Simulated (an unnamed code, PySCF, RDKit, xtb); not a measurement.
# Which structure has the formula BNO2?

Only the formula BNO2 is given. Aim: find the structure of lowest free energy at 298.15 K, then its properties.

Plan: many cheap relaxations first (GFN2-xTB), then density-functional screening, relaxation at PBE0-D3(BJ)/def2-SVP, vibrations and a final energy. The numbers are computed, not measured.

4 further runs of the same task are left out: 4 set aside as unsound or not needed.

### 1 Drawing up candidates

A program enumerates the bonding patterns with one Lewis structure each (two rings at most, one unusual centre or charged pair), with their diastereomers. O–O, O–halogen and N–halogen bonds and N–N–N chains are not drawn. That gives 8 candidates.

```tsv
label	SMILES	spin
c053	[N-]=[O+]B=O	singlet
c102	b1o[n-][o+]1	singlet
c261	O1B2ON12	singlet
c354	[B]ON=O	singlet
c574	O=BN=O	singlet
c746	O=[b-]1n[o+]1	singlet
c902	[O-][N+]1=BO1	singlet
c915	[B]ON=O	triplet
```

Candidates are built by distance geometry, with a force field where one applies, in up to four conformers (letters a to d). 10 starts with atoms placed at random are added, to find patterns that the rules miss.

### 2 First filter: tight binding

All 20 starts are relaxed the same way. One of them, c323 (atoms placed at random), in full:

start.xyz

```xyz
4
c323
B      0.765670     0.465990     1.412730
N     -1.246390    -0.715850     1.021760
O     -0.904350     0.847920     0.167410
O      0.784920    -0.457290    -0.008120
```

Launch:

```
xtb start.xyz --gfn 2 --opt
```

What it wrote, cut to the lines that bear on the results:

```text
* xtb version 6.7.1
[...]
          :  # basis functions                  16          :
[...]
          :  # electrons                        20          :
[...]
          :  Hamiltonian                  GFN2-xTB          :
[...]
          :  net charge                          0          :
          :  unpaired electrons                  0          :
[...]
   *** convergence criteria satisfied after 30 iterations ***
[...]
   *** GEOMETRY OPTIMIZATION CONVERGED AFTER 36 ITERATIONS ***
[...]
   *** convergence criteria satisfied after 3 iterations ***
[...]
         ::                     SUMMARY                     ::
         :::::::::::::::::::::::::::::::::::::::::::::::::::::
         :: total energy             -12.184248135710 Eh    ::
         :: gradient norm              0.000232517431 Eh/a0 ::
         :: HOMO-LUMO gap              0.003400931548 eV    ::
         ::.................................................::
         :: SCC energy               -12.272325261716 Eh    ::
         :: -> isotropic ES            0.055324389729 Eh    ::
         :: -> anisotropic ES          0.004319183019 Eh    ::
         :: -> anisotropic XC          0.003193187699 Eh    ::
         :: -> dispersion             -0.001321758027 Eh    ::
         :: repulsion energy           0.088077126006 Eh    ::
         :: add. restraining           0.000000000000 Eh    ::
         :: total charge              -0.000000000000 e     ::
         :::::::::::::::::::::::::::::::::::::::::::::::::::::
[...]
        10        1.0329           -0.3875206             -10.5450 (HOMO)
        11        0.9671           -0.3873956             -10.5416 (LUMO)
[...]
          | TOTAL ENERGY              -12.184248135710 Eh   |
          | GRADIENT NORM               0.000232517431 Eh/α |
          | HOMO-LUMO GAP               0.003400931548 eV   |
           -------------------------------------------------
[...]
```

### 3 The minima found

19 of the 20 relaxations converged; 11 ended on a minimum already found. 8 distinct structures remain:

```tsv
label	start	SMILES after	spin	energy (kcal/mol)	note
c383	random and drawn	O=BN=O	singlet	0.0	
c323	random and drawn	[N-]=[O+]B=O	singlet	16.9	
c261a	drawn	O1B2ON12	singlet	48.0	
c354b	drawn and random	[B][O].[N][O] ‡	singlet	65.2	fell apart
c982	random	[N]1[B]2[O][O]12 ‡	singlet	76.0	
c915a	drawn	[B][O].[N][O] ‡	triplet	80.7	fell apart
c915b	drawn	[B][O].[N][O] ‡	triplet	80.8	fell apart
c918	random	[N][B][O][O] ‡	singlet	100.0
```

‡ marks the bonded skeleton alone, with all bonds drawn single: no Lewis structure was assigned that passes a check against the bond lengths.

GFN2-xTB has no spin polarisation, so it can't rank spin states and is rough for open shells.

### 4 Screening with a density functional

A choice of the minima (the low ones first, few conformers of a pattern, up to a cap) and the lowest that fell apart get a single point at r2SCAN-D4/def2-SVP on the tight-binding geometry, and one at HF/STO-3G for comparison. The lowest singlets are also tried as triplets at the same geometry (label ending in t). The first, c383:

input.yaml

```yaml
crystal:
  periodic: [false, false, false]
  atoms:
    - {symbol: B, position_ang: [-0.828262, -0.111948, 0.480488]}
    - {symbol: "N", position_ang: [0.366353, 0.485135, 0.188408]}
    - {symbol: O, position_ang: [-1.942822, -0.423794, 0.793660]}
    - {symbol: O, position_ang: [1.497901, 0.332317, -0.207126]}
basis:
  gaussian:
    orbitals: def2-SVP
hamiltonian:
  xc: {name: r2SCAN}
  dispersion: d4
scf:
  lower_state_search: off
```

Launch:

```
dft run input.yaml --threads 1 --pin off --max-ram 2610MiB --events-out events.jsonl --progress --plain --runs-dir runs
```

What it wrote, cut to the lines that bear on the results:

```text
Warning: RAYON_NUM_THREADS=1 ignored (pool sized by the plan → 1); use --threads N
Functional definition: r2SCAN
  name "r2SCAN"
[...]
612 factors; their error is unknown
[...]
mean field -6249.84210746 eV, -229.6774611542 hartree, gradient 6.5e-6 eV, S^2 0.000000; 0 other end points of the search recorded, 0 dependent functions left out
reference -6249.84211386 eV, -229.6774613892 hartree; 14, 14 occupied and 42, 42 virtual orbitals, 612 factors
Total energy: -6249.85499657 eV, -229.6779348201 hartree
Checks for a lower state left out: stability, starts, cluster_reference, orbital_swaps, neighbouring_geometries, increment
```

Run time: 1.8 s. Hardware: 1 thread of Intel Xeon at 2.50GHz (Skylake/Cascade Lake), shared host.

Relative energies in kcal/mol, each column from its lowest structure that stays in one piece:

```tsv
label	SMILES	spin	GFN2-xTB	HF/STO-3G	r2SCAN-D4/def2-SVP
c383t	O=BN=O	triplet	–	–	0.0
c323t	[N-]=[O+]B=O	triplet	–	–	20.8
c383	O=BN=O	singlet	0.0	0.0	23.8
c323	[N-]=[O+]B=O	singlet	16.9	15.4	66.1
c354b	[B][O].[N][O] ‡	singlet	65.2	89.3	79.5
c261at	O1B2ON12	triplet	–	–	85.5
c261a	O1B2ON12	singlet	48.0	77.1	97.5
c982	[N]1[B]2[O][O]12 ‡	singlet	76.0	75.0	127.8
```

‡ marks the bonded skeleton alone, with all bonds drawn single: no Lewis structure was assigned that passes a check against the bond lengths.

(Continued in part 2 of 3.)
